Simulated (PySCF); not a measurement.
**CH₈B₂OSi: core binding energies at several levels of theory**

Aim: compute the core binding energies of CH₈B₂OSi (`BOBC[SiH3]`) at several levels, and see how far they spread and what each costs.

Computed with PySCF 2.14.0, with density-fitted response routines of our own, on a single molecule in the gas phase. Atoms are numbered from 0 throughout.

## 1. The molecule as given

13 atoms, charge 0, multiplicity 1; geometry from: GFN2-xTB. The atoms were then displaced at random by about 0.01 Å, so the start is not that level's minimum.

Bonds of the start (Å): B0–O1 1.30, O1–B2 1.31, B2–C3 1.54, C3–Si4 1.92, B0–H5 1.16, B0–H6 1.20, B2–H7 1.18, C3–H8 1.06, C3–H9 1.10, Si4–H10 1.47, Si4–H11 1.45, Si4–H12 1.47.

## 2. Optimising the geometry at PBE0-D3(BJ)/def2-SVP

Job settings and geometry (Å):

```
{"job": {"xc": "PBE0", "basis": "def2-SVP", "d3": "d3bj", "grid": 1, "shake": 0.01, "kind": "geom"}, "charge": 0, "multiplicity": 1}
B      2.506450     0.798640     0.505590
O      1.513140    -0.042030     0.484940
B      0.502010    -0.878120     0.422340
C     -0.521350    -0.775960    -0.726970
Si    -2.002760     0.337160    -0.207240
H      3.504370     0.568980    -0.033140
H      2.348900     1.855930     1.054960
H      0.433900    -1.681980     1.280140
H     -0.128610    -0.353700    -1.615530
H     -0.963310    -1.758950    -0.966780
H     -1.535200     1.705860     0.059130
H     -2.983450     0.371610    -1.273850
H     -2.668270    -0.164310     1.006080
```

Launch:

```console
> OMP_NUM_THREADS=1 python probes_run.py task.json out
```

The driver reads the jobs from task.json and runs them one after another.

The log of the run:

```text
step   0  E = -456.86004013  max force = 0.028142
step   1  E = -456.86685700  max force = 0.006153
step   2  E = -456.86700403  max force = 0.001645
step   3  E = -456.86697469  max force = 0.002259
step   4  E = -456.86703710  max force = 0.000429
step   5  E = -456.86704149  max force = 0.000211
optimisation converged
```

Wall time 43 s (1 thread of Arm Neoverse N1, shared host); peak memory 0.47 GiB.

Along the way:

```csv
step,energy from step 0 (eV),largest force component (eV/Å)
0,0.0000,1.4471
1,-0.1855,0.3164
2,-0.1895,0.0846
3,-0.1887,0.1162
4,-0.1904,0.0221
5,-0.1905,0.0109
```

Distances of close pairs at the start and the end, largest changes first:

```csv
bond,before (Å),after (Å),change (Å)
B0–H5,1.157,1.211,+0.054
Si4–H11,1.449,1.495,+0.046
C3–H8,1.059,1.103,+0.043
B2–H7,1.178,1.213,+0.035
C3–Si4,1.925,1.891,-0.033
B0–O1,1.301,1.332,+0.030
O1–B2,1.314,1.343,+0.030
Si4–H10,1.471,1.495,+0.024
```

The next job starts from the end point, and lists it.

```csv
at the end point,value
point group (found at 0.08 Å tolerance),C1
"rotational constants (GHz, main isotopes)","9.399, 1.730, 1.592"
dipole moment (D),0.89
```

## 3. Core-electron binding energies: SCAN, X2C

Job settings and geometry (Å):

```
{"job": {"kind": "xps"}, "charge": 0, "multiplicity": 1}
B      2.474595     1.137933     0.647321
O      1.465434     0.269966     0.613450
B      0.434017    -0.589122     0.560309
C     -0.631521    -0.486410    -0.572721
Si    -2.092533     0.580608    -0.021772
H      3.508777     0.849385     0.087092
H      2.322332     2.185865     1.234707
H      0.355804    -1.407570     1.451720
H     -0.225328    -0.026644    -1.488928
H     -1.049296    -1.476848    -0.816303
H     -1.635933     1.972560     0.276420
H     -3.124901     0.638514    -1.101478
H     -2.724161     0.016134     1.209754
```

Method: delta-SCF UKS SCAN, pcX-2 on the ionised atom, pcseg-1 elsewhere, spin-free X2C.

The log of the run:

```text
ground state, core basis on atom 0 (B), 145 functions
  cycle   1  E = -457.82010632  |g| = 6.62e-01
  cycle   2  E = -457.55726292  |g| = 1.30e+00
  cycle   3  E = -457.90493742  |g| = 2.08e-01
  cycle   4  E = -457.91392395  |g| = 5.34e-02
  cycle   5  E = -457.91471308  |g| = 1.49e-02
  cycle   6  E = -457.91477594  |g| = 5.12e-03
  cycle   7  E = -457.91478217  |g| = 1.26e-03
  cycle   8  E = -457.91478208  |g| = 3.41e-04
  E(ground) = -457.95450723 Eh
hole in B 1s of atom 0
  cycle   1  E = -450.27156705  |g| = 1.15e+00
  cycle   2  E = -448.36055984  |g| = 1.78e+00
  cycle   3  E = -450.47376956  |g| = 5.35e-01
  cycle   4  E = -450.63209587  |g| = 3.19e-01
  cycle   5  E = -450.65796210  |g| = 2.10e-01
  cycle   6  E = -450.67556158  |g| = 5.21e-02
  cycle   7  E = -450.67733088  |g| = 2.92e-02
  cycle   8  E = -450.67798153  |g| = 1.24e-02
  cycle   9  E = -450.67820677  |g| = 8.46e-03
  cycle  10  E = -450.67830340  |g| = 3.84e-03
  cycle  11  E = -450.67832548  |g| = 1.78e-03
  cycle  12  E = -450.67832945  |g| = 5.47e-04
  cycle  13  E = -450.67833013  |g| = 1.33e-04
  E(ion) = -450.71776750 Eh   <S^2> = 0.9097   hole on atom = 1.000   binding energy = 196.922 eV
ground state, core basis on atom 1 (O), 145 functions
  cycle   1  E = -457.95100359  |g| = 1.17e-01
  cycle   2  E = -457.94715101  |g| = 1.66e-01
  cycle   3  E = -457.95165911  |g| = 4.44e-02
  cycle   4  E = -457.95200055  |g| = 2.35e-03
  cycle   5  E = -457.95199957  |g| = 5.79e-04
  cycle   6  E = -457.95200009  |g| = 2.13e-04
  E(ground) = -457.98677985 Eh
hole in O 1s of atom 1
  cycle   1  E = -437.30942452  |g| = 2.23e+00
  cycle   2  E = -436.87829281  |g| = 2.17e+00
  cycle   3  E = -438.07612354  |g| = 3.97e-01
  cycle   4  E = -438.10633430  |g| = 2.12e-01
  cycle   5  E = -438.13378207  |g| = 4.61e-02
  cycle   6  E = -438.13486793  |g| = 1.02e-02
  cycle   7  E = -438.13491950  |g| = 3.62e-03
  cycle   8  E = -438.13492793  |g| = 1.00e-03
  cycle   9  E = -438.13492853  |g| = 3.07e-04
  E(ion) = -438.17132164 Eh   <S^2> = 0.7616   hole on atom = 1.000   binding energy = 539.206 eV
ground state, core basis on atom 2 (B), 145 functions
  cycle   1  E = -457.91276705  |g| = 1.31e-01
  cycle   2  E = -457.90445274  |g| = 2.43e-01
  cycle   3  E = -457.91549188  |g| = 1.50e-02
  cycle   4  E = -457.91552493  |g| = 8.84e-03
  cycle   5  E = -457.91554565  |g| = 8.98e-04
  cycle   6  E = -457.91554808  |g| = 2.15e-04
  E(ground) = -457.95526034 Eh
hole in B 1s of atom 2
  cycle   1  E = -450.27228872  |g| = 1.17e+00
  cycle   2  E = -448.49132517  |g| = 1.92e+00
  cycle   3  E = -450.51005923  |g| = 5.04e-01
  cycle   4  E = -450.67067675  |g| = 1.63e-01
  cycle   5  E = -450.68014505  |g| = 9.89e-02
  cycle   6  E = -450.68453176  |g| = 2.80e-02
  cycle   7  E = -450.68478047  |g| = 1.88e-02
  cycle   8  E = -450.68494386  |g| = 8.06e-03
  cycle   9  E = -450.68500053  |g| = 3.35e-03
  cycle  10  E = -450.68501726  |g| = 1.63e-03
  cycle  11  E = -450.68502077  |g| = 5.68e-04
  cycle  12  E = -450.68502111  |g| = 1.75e-04
  E(ion) = -450.72486507 Eh   <S^2> = 0.8084   hole on atom = 1.000   binding energy = 196.749 eV
ground state, core basis on atom 3 (C), 145 functions
  cycle   1  E = -457.92075528  |g| = 5.69e-02
  cycle   2  E = -457.92071433  |g| = 1.94e-02
  cycle   3  E = -457.92065706  |g| = 2.51e-02
  cycle   4  E = -457.92080336  |g| = 4.07e-03
  cycle   5  E = -457.92080763  |g| = 6.06e-04
  cycle   6  E = -457.92080656  |g| = 1.02e-04
  E(ground) = -457.95915083 Eh
hole in C 1s of atom 3
  cycle   1  E = -446.68805099  |g| = 1.51e+00
  cycle   2  E = -445.98263744  |g| = 1.82e+00
  cycle   3  E = -447.20289896  |g| = 3.78e-01
  cycle   4  E = -447.22878085  |g| = 3.03e-01
  cycle   5  E = -447.26415462  |g| = 6.45e-02
  cycle   6  E = -447.26563323  |g| = 1.54e-02
  cycle   7  E = -447.26574470  |g| = 6.15e-03
  cycle   8  E = -447.26576860  |g| = 1.13e-03
  cycle   9  E = -447.26576953  |g| = 5.31e-04
  cycle  10  E = -447.26576930  |g| = 1.58e-04
  E(ion) = -447.30232189 Eh   <S^2> = 0.7665   hole on atom = 1.000   binding energy = 289.987 eV
ground state, core basis on atom 4 (Si), 156 functions
  cycle   1  E = -458.01484193  |g| = 2.87e-01
  cycle   2  E = -458.01490456  |g| = 3.56e-02
  cycle   3  E = -458.01487181  |g| = 2.78e-02
  cycle   4  E = -458.01499336  |g| = 9.31e-03
  cycle   5  E = -458.01501470  |g| = 2.04e-03
  cycle   6  E = -458.01501365  |g| = 3.22e-04
  E(ground) = -458.01124119 Eh
hole in Si 1s of atom 4
  cycle   1  E = -389.08772960  |g| = 4.35e+00
  cycle   2  E = -389.06784381  |g| = 2.16e+00
  cycle   3  E = -389.77532529  |g| = 7.60e-01
  cycle   4  E = -390.09344149  |g| = 3.45e-01
  cycle   5  E = -390.12961577  |g| = 2.08e-01
  cycle   6  E = -390.14665331  |g| = 2.85e-02
  cycle   7  E = -390.14690416  |g| = 1.34e-02
  cycle   8  E = -390.14699303  |g| = 6.43e-03
  cycle   9  E = -390.14701791  |g| = 1.19e-03
  cycle  10  E = -390.14701803  |g| = 3.44e-04
  E(ion) = -390.15129592 Eh   <S^2> = 0.7524   hole on atom = 1.000   binding energy = 1846.563 eV
hole in Si 2p of atom 4
  cycle   1  E = -453.74633619  |g| = 1.23e+00
  cycle   2  E = -453.64056645  |g| = 1.06e+00
  cycle   3  E = -454.03756869  |g| = 2.37e-01
  cycle   4  E = -454.06268449  |g| = 1.45e-01
  cycle   5  E = -454.06945298  |g| = 6.08e-02
  cycle   6  E = -454.07100771  |g| = 1.19e-02
  cycle   7  E = -454.07106703  |g| = 5.58e-03
  cycle   8  E = -454.07108459  |g| = 9.92e-04
  cycle   9  E = -454.07108441  |g| = 2.23e-04
  E(ion) = -454.07872982 Eh   <S^2> = 0.7522   hole on atom = 1.002   binding energy = 107.009 eV
  2p3/2 = 106.803 eV   2p1/2 = 107.427 eV
```

Wall time 62 s (1 thread of Arm Neoverse N1, shared host); peak memory 0.57 GiB.

Binding energies by hole, beside the orbital energy of the ground state; the difference holds orbital relaxation and, for a density functional, its self-interaction error:

```csv
hole,stands for,environment,ΔSCF (eV; 2p as the shell's mean),−ε (eV),⟨S²⟩
B1s on B0,B0,"boron bonded to O, 2 H",196.92 (doubtful),181.1,0.910
O1s on O1,O1,oxygen bonded to 2 B,539.21,517.7,0.762
B1s on B2,B2,"boron bonded to C, O, H",196.75,181.1,0.808
C1s on C3,C3,sp3 CH2 bonded to B and Si,289.99,273.3,0.767
Si1s on Si4,Si4,"silicon bonded to C, 3 H",1846.56,1793.4,0.752
Si2p on Si4,Si4,"silicon bonded to C, 3 H",107.01,96.2,0.752
```

Doubtful: the ion did not converge, its hole moved, or its ⟨S²⟩ is well above 0.75.

With the spin-orbit splitting: Si4 2p3/2 106.80, 2p1/2 107.43 eV. The table gives each 2p level as the mean over the whole 2p shell (two parts 2p3/2, one part 2p1/2), which differs a little from the single hole in the log.

## 4. Core holes by ΔSCF: B3LYP, X2C

The job, as its differences from that of step 3:

```diff
@@ -1,2 +1,2 @@
-{"job": {"kind": "xps"}, "charge": 0, "multiplicity": 1}
+{"job": {"kind": "xps", "xc": "B3LYP"}, "charge": 0, "multiplicity": 1}
 B      2.474595     1.137933     0.647321
```

With the program's defaults for keys left out, this is: delta-SCF UKS B3LYP, pcX-2 on the ionised atom, pcseg-1 elsewhere, spin-free X2C.

The log of the run:

```text
ground state, core basis on atom 0 (B), 145 functions
  cycle   1  E = -457.96035693  |g| = 6.43e-01
  cycle   2  E = -457.77110505  |g| = 1.17e+00
  cycle   3  E = -458.04159634  |g| = 1.26e-01
  cycle   4  E = -458.04455588  |g| = 4.79e-02
  cycle   5  E = -458.04514392  |g| = 7.77e-03
  cycle   6  E = -458.04516114  |g| = 2.10e-03
  cycle   7  E = -458.04516139  |g| = 3.04e-04
  E(ground) = -458.04489305 Eh
hole in B 1s of atom 0
  cycle   1  E = -450.38593795  |g| = 1.15e+00
  cycle   2  E = -448.61095148  |g| = 1.71e+00
  cycle   3  E = -450.61294452  |g| = 5.05e-01
  cycle   4  E = -450.76088116  |g| = 2.57e-01
  cycle   5  E = -450.78130220  |g| = 1.72e-01
  cycle   6  E = -450.79225227  |g| = 2.81e-02
  cycle   7  E = -450.79270675  |g| = 1.65e-02
  cycle   8  E = -450.79289720  |g| = 5.72e-03
  cycle   9  E = -450.79296641  |g| = 2.89e-03
  cycle  10  E = -450.79301366  |g| = 1.51e-03
  cycle  11  E = -450.79302424  |g| = 7.00e-04
  cycle  12  E = -450.79302497  |g| = 1.48e-04
  E(ion) = -450.79278402 Eh   <S^2> = 0.8023   hole on atom = 1.000   binding energy = 197.340 eV
ground state, core basis on atom 1 (O), 145 functions
  cycle   1  E = -458.07710566  |g| = 7.03e-02
  cycle   2  E = -458.07668678  |g| = 6.03e-02
  cycle   3  E = -458.07709487  |g| = 3.65e-02
  cycle   4  E = -458.07731619  |g| = 2.16e-03
  cycle   5  E = -458.07731669  |g| = 2.35e-04
  E(ground) = -458.07714369 Eh
hole in O 1s of atom 1
  cycle   1  E = -437.44816791  |g| = 2.24e+00
  cycle   2  E = -437.17168089  |g| = 2.12e+00
  cycle   3  E = -438.24329301  |g| = 2.96e-01
  cycle   4  E = -438.26330546  |g| = 1.24e-01
  cycle   5  E = -438.27155430  |g| = 2.62e-02
  cycle   6  E = -438.27186652  |g| = 4.51e-03
  cycle   7  E = -438.27187702  |g| = 1.31e-03
  cycle   8  E = -438.27187797  |g| = 3.31e-04
  E(ion) = -438.27168397 Eh   <S^2> = 0.7564   hole on atom = 1.000   binding energy = 538.934 eV
ground state, core basis on atom 2 (B), 145 functions
  cycle   1  E = -458.04466516  |g| = 7.58e-02
  cycle   2  E = -458.04279405  |g| = 1.23e-01
  cycle   3  E = -458.04549057  |g| = 9.15e-03
  cycle   4  E = -458.04550365  |g| = 3.64e-03
  cycle   5  E = -458.04550815  |g| = 3.47e-04
  E(ground) = -458.04534858 Eh
hole in B 1s of atom 2
  cycle   1  E = -450.38658418  |g| = 1.17e+00
  cycle   2  E = -448.92338625  |g| = 1.82e+00
  cycle   3  E = -450.68071746  |g| = 4.25e-01
  cycle   4  E = -450.79520204  |g| = 1.07e-01
  cycle   5  E = -450.79987213  |g| = 6.10e-02
  cycle   6  E = -450.80172084  |g| = 1.76e-02
  cycle   7  E = -450.80190057  |g| = 7.38e-03
  cycle   8  E = -450.80192319  |g| = 3.60e-03
  cycle   9  E = -450.80193775  |g| = 1.10e-03
  cycle  10  E = -450.80193964  |g| = 5.19e-04
  cycle  11  E = -450.80194133  |g| = 1.42e-04
  E(ion) = -450.80172624 Eh   <S^2> = 0.7697   hole on atom = 1.000   binding energy = 197.109 eV
ground state, core basis on atom 3 (C), 145 functions
  cycle   1  E = -458.04850563  |g| = 4.28e-02
  cycle   2  E = -458.04844104  |g| = 2.41e-02
  cycle   3  E = -458.04846977  |g| = 2.17e-02
  cycle   4  E = -458.04856262  |g| = 3.28e-03
  cycle   5  E = -458.04856497  |g| = 3.16e-04
  E(ground) = -458.04838698 Eh
hole in C 1s of atom 3
  cycle   1  E = -446.82152636  |g| = 1.52e+00
  cycle   2  E = -446.29315998  |g| = 1.74e+00
  cycle   3  E = -447.35567722  |g| = 2.90e-01
  cycle   4  E = -447.37677692  |g| = 1.92e-01
  cycle   5  E = -447.39039130  |g| = 3.42e-02
  cycle   6  E = -447.39084891  |g| = 5.17e-03
  cycle   7  E = -447.39086442  |g| = 1.85e-03
  cycle   8  E = -447.39086803  |g| = 5.57e-04
  cycle   9  E = -447.39086809  |g| = 1.79e-04
  E(ion) = -447.39057040 Eh   <S^2> = 0.7595   hole on atom = 1.000   binding energy = 290.014 eV
ground state, core basis on atom 4 (Si), 156 functions
  cycle   1  E = -458.11524883  |g| = 1.64e-01
  cycle   2  E = -458.11535044  |g| = 3.47e-02
  cycle   3  E = -458.11539909  |g| = 1.84e-02
  cycle   4  E = -458.11544444  |g| = 3.86e-03
  cycle   5  E = -458.11544904  |g| = 6.26e-04
  cycle   6  E = -458.11544926  |g| = 1.42e-04
  E(ground) = -458.11527303 Eh
hole in Si 1s of atom 4
  cycle   1  E = -389.22585128  |g| = 4.39e+00
  cycle   2  E = -389.61361090  |g| = 1.98e+00
  cycle   3  E = -390.15897786  |g| = 5.30e-01
  cycle   4  E = -390.28078193  |g| = 2.12e-01
  cycle   5  E = -390.30120000  |g| = 8.89e-02
  cycle   6  E = -390.30425898  |g| = 1.52e-02
  cycle   7  E = -390.30432780  |g| = 7.79e-03
  cycle   8  E = -390.30436076  |g| = 7.63e-04
  cycle   9  E = -390.30436061  |g| = 1.50e-04
  E(ion) = -390.30420258 Eh   <S^2> = 0.7518   hole on atom = 1.000   binding energy = 1845.233 eV
hole in Si 2p of atom 4
  cycle   1  E = -453.85459663  |g| = 1.22e+00
  cycle   2  E = -453.89313627  |g| = 9.52e-01
  cycle   3  E = -454.17105377  |g| = 1.42e-01
  cycle   4  E = -454.18026340  |g| = 7.99e-02
  cycle   5  E = -454.18270377  |g| = 3.27e-02
  cycle   6  E = -454.18312904  |g| = 7.00e-03
  cycle   7  E = -454.18315215  |g| = 1.31e-03
  cycle   8  E = -454.18315294  |g| = 3.37e-04
  E(ion) = -454.18298955 Eh   <S^2> = 0.7523   hole on atom = 1.002   binding energy = 107.003 eV
  2p3/2 = 106.798 eV   2p1/2 = 107.416 eV
```

Wall time 74 s (1 thread of Arm Neoverse N1, shared host); peak memory 0.64 GiB.

Binding energies by hole, beside the orbital energy of the ground state; the difference holds orbital relaxation and, for a density functional, its self-interaction error:

```csv
hole,stands for,environment,ΔSCF (eV; 2p as the shell's mean),−ε (eV),⟨S²⟩
B1s on B0,B0,"boron bonded to O, 2 H",197.34,184.7,0.802
O1s on O1,O1,oxygen bonded to 2 B,538.93,521.9,0.756
B1s on B2,B2,"boron bonded to C, O, H",197.11,184.7,0.770
C1s on C3,C3,sp3 CH2 bonded to B and Si,290.01,276.6,0.759
Si1s on Si4,Si4,"silicon bonded to C, 3 H",1845.23,1802.9,0.752
Si2p on Si4,Si4,"silicon bonded to C, 3 H",107.00,98.8,0.752
```

With the spin-orbit splitting: Si4 2p3/2 106.80, 2p1/2 107.42 eV. The table gives each 2p level as the mean over the whole 2p shell (two parts 2p3/2, one part 2p1/2), which differs a little from the single hole in the log.

## 5. X-ray photoelectron lines: PBE0, X2C

The job, as its differences from that of step 4:

```diff
@@ -1,2 +1,2 @@
-{"job": {"kind": "xps", "xc": "B3LYP"}, "charge": 0, "multiplicity": 1}
+{"job": {"kind": "xps", "xc": "PBE0"}, "charge": 0, "multiplicity": 1}
 B      2.474595     1.137933     0.647321
```

With the program's defaults for keys left out, this is: delta-SCF UKS PBE0, pcX-2 on the ionised atom, pcseg-1 elsewhere, spin-free X2C.

The log of the run:

```text
ground state, core basis on atom 0 (B), 145 functions
  cycle   1  E = -457.60159005  |g| = 5.68e-01
  cycle   2  E = -457.49072139  |g| = 9.46e-01
  cycle   3  E = -457.66612333  |g| = 9.17e-02
  cycle   4  E = -457.66765638  |g| = 3.69e-02
  cycle   5  E = -457.66800278  |g| = 5.31e-03
  cycle   6  E = -457.66801217  |g| = 1.32e-03
  cycle   7  E = -457.66801300  |g| = 2.16e-04
  E(ground) = -457.66786617 Eh
hole in B 1s of atom 0
  cycle   1  E = -450.03481143  |g| = 1.16e+00
  cycle   2  E = -448.38826371  |g| = 1.63e+00
  cycle   3  E = -450.26083943  |g| = 5.02e-01
  cycle   4  E = -450.41277015  |g| = 2.29e-01
  cycle   5  E = -450.43096334  |g| = 1.60e-01
  cycle   6  E = -450.44059935  |g| = 2.49e-02
  cycle   7  E = -450.44102437  |g| = 1.65e-02
  cycle   8  E = -450.44125864  |g| = 7.22e-03
  cycle   9  E = -450.44140374  |g| = 4.25e-03
  cycle  10  E = -450.44152340  |g| = 1.77e-03
  cycle  11  E = -450.44153741  |g| = 7.34e-04
  cycle  12  E = -450.44153865  |g| = 1.63e-04
  E(ion) = -450.44140189 Eh   <S^2> = 0.8396   hole on atom = 1.000   binding energy = 196.642 eV
ground state, core basis on atom 1 (O), 145 functions
  cycle   1  E = -457.70134627  |g| = 9.18e-02
  cycle   2  E = -457.70109230  |g| = 4.93e-02
  cycle   3  E = -457.70111765  |g| = 4.88e-02
  cycle   4  E = -457.70151743  |g| = 1.36e-03
  cycle   5  E = -457.70151895  |g| = 1.90e-04
  E(ground) = -457.70147016 Eh
hole in O 1s of atom 1
  cycle   1  E = -437.08691671  |g| = 2.24e+00
  cycle   2  E = -436.92673031  |g| = 2.01e+00
  cycle   3  E = -437.89037108  |g| = 2.71e-01
  cycle   4  E = -437.90860352  |g| = 9.98e-02
  cycle   5  E = -437.91382004  |g| = 2.20e-02
  cycle   6  E = -437.91404056  |g| = 3.50e-03
  cycle   7  E = -437.91404529  |g| = 1.22e-03
  cycle   8  E = -437.91404714  |g| = 3.21e-04
  E(ion) = -437.91396173 Eh   <S^2> = 0.7576   hole on atom = 1.000   binding energy = 538.446 eV
ground state, core basis on atom 2 (B), 145 functions
  cycle   1  E = -457.66758611  |g| = 8.52e-02
  cycle   2  E = -457.66590372  |g| = 1.21e-01
  cycle   3  E = -457.66850005  |g| = 1.24e-02
  cycle   4  E = -457.66852829  |g| = 3.32e-03
  cycle   5  E = -457.66853062  |g| = 2.83e-04
  E(ground) = -457.66847703 Eh
hole in B 1s of atom 2
  cycle   1  E = -450.03508399  |g| = 1.17e+00
  cycle   2  E = -448.78683559  |g| = 1.72e+00
  cycle   3  E = -450.33857908  |g| = 4.06e-01
  cycle   4  E = -450.44412438  |g| = 9.19e-02
  cycle   5  E = -450.44755769  |g| = 5.32e-02
  cycle   6  E = -450.44893664  |g| = 2.27e-02
  cycle   7  E = -450.44918265  |g| = 7.74e-03
  cycle   8  E = -450.44922430  |g| = 3.45e-03
  cycle   9  E = -450.44924926  |g| = 1.44e-03
  cycle  10  E = -450.44925918  |g| = 5.91e-04
  cycle  11  E = -450.44926010  |g| = 1.66e-04
  E(ion) = -450.44914030 Eh   <S^2> = 0.7830   hole on atom = 1.000   binding energy = 196.448 eV
ground state, core basis on atom 3 (C), 145 functions
  cycle   1  E = -457.67209433  |g| = 5.83e-02
  cycle   2  E = -457.67205561  |g| = 2.04e-02
  cycle   3  E = -457.67201941  |g| = 2.48e-02
  cycle   4  E = -457.67214153  |g| = 2.31e-03
  cycle   5  E = -457.67214305  |g| = 2.42e-04
  E(ground) = -457.67208059 Eh
hole in C 1s of atom 3
  cycle   1  E = -446.46283728  |g| = 1.52e+00
  cycle   2  E = -446.07054143  |g| = 1.62e+00
  cycle   3  E = -447.00044712  |g| = 2.73e-01
  cycle   4  E = -447.02239717  |g| = 1.59e-01
  cycle   5  E = -447.03170106  |g| = 2.97e-02
  cycle   6  E = -447.03205109  |g| = 4.36e-03
  cycle   7  E = -447.03206392  |g| = 1.83e-03
  cycle   8  E = -447.03206737  |g| = 6.10e-04
  cycle   9  E = -447.03206789  |g| = 1.76e-04
  E(ion) = -447.03188350 Eh   <S^2> = 0.7625   hole on atom = 1.000   binding energy = 289.535 eV
ground state, core basis on atom 4 (Si), 156 functions
  cycle   1  E = -457.73783011  |g| = 2.08e-01
  cycle   2  E = -457.73788634  |g| = 2.60e-02
  cycle   3  E = -457.73789075  |g| = 1.95e-02
  cycle   4  E = -457.73796219  |g| = 4.05e-03
  cycle   5  E = -457.73796568  |g| = 3.96e-04
  E(ground) = -457.73789204 Eh
hole in Si 1s of atom 4
  cycle   1  E = -388.88009324  |g| = 4.38e+00
  cycle   2  E = -389.37989499  |g| = 1.84e+00
  cycle   3  E = -389.85303103  |g| = 4.57e-01
  cycle   4  E = -389.94284160  |g| = 1.72e-01
  cycle   5  E = -389.95699021  |g| = 6.34e-02
  cycle   6  E = -389.95857056  |g| = 1.15e-02
  cycle   7  E = -389.95861126  |g| = 5.55e-03
  cycle   8  E = -389.95862783  |g| = 6.01e-04
  cycle   9  E = -389.95862769  |g| = 1.66e-04
  E(ion) = -389.95857124 Eh   <S^2> = 0.7519   hole on atom = 1.000   binding energy = 1844.369 eV
hole in Si 2p of atom 4
  cycle   1  E = -453.49065579  |g| = 1.22e+00
  cycle   2  E = -453.57695265  |g| = 8.75e-01
  cycle   3  E = -453.80914601  |g| = 1.25e-01
  cycle   4  E = -453.81649372  |g| = 6.49e-02
  cycle   5  E = -453.81817574  |g| = 2.60e-02
  cycle   6  E = -453.81844938  |g| = 5.30e-03
  cycle   7  E = -453.81846238  |g| = 1.31e-03
  cycle   8  E = -453.81846343  |g| = 3.64e-04
  E(ion) = -453.81839760 Eh   <S^2> = 0.7528   hole on atom = 1.002   binding energy = 106.655 eV
  2p3/2 = 106.451 eV   2p1/2 = 107.067 eV
```

It took 74 s on 1 thread of Arm Neoverse N1, shared host; peak memory 0.64 GiB.

The holes in one table. −ε is the ground-state orbital energy:

```csv
hole,stands for,environment,ΔSCF (eV; 2p as the shell's mean),−ε (eV),⟨S²⟩
B1s on B0,B0,"boron bonded to O, 2 H",196.64,185.6,0.840
O1s on O1,O1,oxygen bonded to 2 B,538.45,524.1,0.758
B1s on B2,B2,"boron bonded to C, O, H",196.45,185.6,0.783
C1s on C3,C3,sp3 CH2 bonded to B and Si,289.53,278.0,0.763
Si1s on Si4,Si4,"silicon bonded to C, 3 H",1844.37,1806.7,0.752
Si2p on Si4,Si4,"silicon bonded to C, 3 H",106.66,99.6,0.753
```

With the spin-orbit splitting: Si4 2p3/2 106.45, 2p1/2 107.07 eV. The table gives each 2p level as the mean over the whole 2p shell (two parts 2p3/2, one part 2p1/2), which differs a little from the single hole in the log.

[end of part 1 of 3]
